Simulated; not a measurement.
The system is CuF.

```
Cu F
1.0
     2.47101    0.00000    0.00000
     0.00000    2.47101    0.00000
     0.00000    0.00000    3.41650
Cu F
1 1
Direct
  0.00000 0.00000 0.00000
  0.50000 0.50000 0.50000
```

The cell was built by a generator and needn't be a form met in nature.

```yaml
Program: an electronic-structure code
Task: relaxation of cell and atoms
Functional: HSE03
Potentials_or_basis: built-in PAW
Cutoff: "420 eV (not typed: the program's choice for these potentials)"
k_mesh: 6 × 6 × 4
Occupations: fermi-dirac, width 0.05 eV
Spin: no spin polarisation
```

At the start: volume 10.43 Å³/atom.

Problem. Where does the relaxation end?

Solution. It ends after 14 steps and the volume is 10.60 Å³/atom (+1.6 %); space group Pm-3m (No. 221, to 0.05 Å).

Step by step:
```csv
step,energy change (eV),largest force (eV/Å),volume (Å³)
1,0.0000,0.0000,20.86
2,-0.1690,0.0000,20.77
3,-0.2767,0.0000,20.74
4,-0.3317,0.0000,20.82
5,-0.3374,0.0000,20.83
6,-0.3377,0.0000,20.76
7,-0.3376,0.0000,20.79
8,-0.3634,0.0000,20.79
9,-0.3689,0.0000,21.07
10,-0.3692,0.0000,21.18
11,-0.3692,0.0000,21.18
12,-0.3715,0.0000,21.18
13,-0.3715,0.0000,21.20
14,-0.3716,0.0000,21.20
```

Final structure:
```
Cu F
1.0
     2.76624    0.00000    0.00000
     0.00000    2.76624    0.00000
     0.00000    0.00000    2.77027
Cu F
1 1
Cartesian
  0.0000 0.0000 0.0000
  1.3831 1.3831 1.3851
```

Caveat: the k mesh is coarse (spacing up to 0.46 Å⁻¹), so the values aren't converged, least of all with exact exchange; the plane-wave basis is chosen anew once the cell has moved, so the energies of steps on either side of that aren't comparable; the pressure holds a Pulay correction of +0.6 GPa for the finite cutoff; the run has no spin polarisation; the PAW data sets come from PBE, with cores solved anew for the run's functional, which leaves a small shift of forces and pressure.

Timing: a run of the HSE03 cell relaxation behind this (2 atoms in its input) needed 3.8 min (wall time) on 2 threads of Intel Xeon Platinum 8259CL (Skylake/Cascade Lake), with a peak memory of 0.83 GiB. The command was `dft run input.yaml --threads 2 --pin off --max-ram 5632MiB --backend cpu --events-out ev --progress --plain --runs-dir out`. The host was shared, and the program was a development build.
